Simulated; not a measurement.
# TaAg: which structure is lowest, part 3 of 3

Which of 2 starting structures gives the lowest energy for TaAg? Each is relaxed alike.

DFT PBE, scalar-relativistic, plane waves, PAW. The steps go on from the part before.

### 8 Relaxing cell and atoms (candidate B)

input.yaml

```yaml
crystal:
  lattice:
    - [4.3404623196, 0.0, 0.0]
    - [-2.1702311598, 3.7589506329, 0.0]
    - [0.0, 0.0, 5.1845618065]
  atoms:
    - { symbol: Ta, position: [0.0, 0.0, 0.0] }
    - { symbol: Ta, position: [0.0, 0.0, 0.5] }
    - { symbol: Ag, position: [0.3333333333, 0.6666666667, 0.25] }
    - { symbol: Ag, position: [0.6666666667, 0.3333333333, 0.75] }
basis:
  ecutwfc: 420
kpoints:
  mp_grid: { grid: [12, 12, 10] }
hamiltonian:
  xc: pbe
scf:
  occupations: { method: gaussian, width: 0.1 }
output:
  forces: true
  stress: true
  eigenvalues: true
relax:
  adjacent_minimum: "off"
  f_tol: 0.01
  max_steps: 80
  cell: { stress_tol: 0.05 }
```

Started as:

```bash
dft run input.yaml --threads 1 --pin off --max-ram 2560MiB --backend cpu --events-out ev --progress --plain --runs-dir out
```

What it wrote (excerpt; [...] marks lines left out):

```text
Warning: RAYON_NUM_THREADS=1 ignored (pool sized by the plan → 1); use --threads N
[...]
Pseudopotentials: kind: paw
Pseudopotential: Ta, paw, valence charge 13, recommended cutoff 420 eV (normal), Ta.paw
Pseudopotential: Ag, paw, valence charge 19, recommended cutoff 420 eV (normal), Ag.paw
Functional definition: PBE
[...]
Crystal: 4 atoms, lattice volume = 84.589 Å³
[...]
  cell:  # Å, volume = 85.0053 Å³
    - [4.3511804045460645, 9.918295069783338e-37, 0.0]
    - [-2.1755902022730322, 3.7682327667859425, 0.0]
    - [0.0, 0.0, 5.184432128371617]
  atoms:
    - { symbol: Ta, position: [-2.964294973889315e-35, 8.005600051646137e-37, -2.8341217510140976e-39] }
    - { symbol: Ta, position: [-2.918074620440891e-35, 8.005600051646137e-37, 0.49999999999999994] }
    - { symbol: Ag, position: [0.3333333333333333, 0.6666666666666666, 0.24999999999999997] }
    - { symbol: Ag, position: [0.6666666666666666, 0.3333333333333333, 0.7499999999999999] }
```

It took 2.1 min on 1 thread of Intel Xeon Platinum 8259CL at 2.50GHz (Skylake/Cascade Lake), shared host; peak memory 0.62 GiB.

The steps of the relaxation:

| step | E - E(step 1) (eV/cell) | largest force component (eV/Å) | pressure (GPa) | volume (Å³) |
| --- | --- | --- | --- | --- |
| 1 | 0.0000 | 0.0000 | 0.49 | 84.59 |
| 2 | 0.0007 | 0.0000 | -0.67 | 85.53 |
| 3 | -0.0006 | 0.0000 | -0.02 | 85.01 |
| 4 | -0.0006 | 0.0000 | -0.01 | 85.01 |
| 5 | -0.0007 | 0.0000 | -0.01 | 85.01 |

Step 1 is the start. Step 5 repeats the geometry before it on a plane-wave basis chosen anew for that cell, so its energy need not be comparable with the rows above. Step 2 was tried and not accepted.

|  | before | after | change |
| --- | --- | --- | --- |
| a (Å) | 4.340 | 4.351 | +0.2 % |
| b (Å) | 4.340 | 4.351 | +0.2 % |
| c (Å) | 5.185 | 5.184 | 0.0 % |
| volume (Å³/atom) | 21.15 | 21.25 | +0.5 % |
| shortest distance (Å) | 2.592 | 2.592 | 0.0 % |
| space group (0.01 Å) | P6_3/mmc | P6_3/mmc | same |

The run keeps the 24 symmetry operations of the start, so it could not have lowered the symmetry.

### 9 Results

This closing draws on all 3 parts.

Formation energies count from the elements, computed with the same settings in runs not shown here.

```
candidate                                     start  space group at the end  atoms  volume (Å³/atom)  energy above the lowest (meV/atom)  gap on the mesh (eV)  formation energy (eV/atom)
        A          CuPt (L1_1) type (R-3m, No. 166)                    R-3m      2             17.92                                 0.0                  0.00                      +0.316
        B  nickel arsenide type (P6_3/mmc, No. 194)                P6_3/mmc      4             21.25                               752.0                  0.00                      +1.068
```

The lowest is A, in R-3m; B follows 752 meV/atom higher. Other structures, not tried here, may lie lower. The lowest formation energy here, +0.32 eV/atom, is positive, so the elements lie lower than the structures tried; another structure of the compound can lie lower. Spin-orbit coupling is left out for Ta.
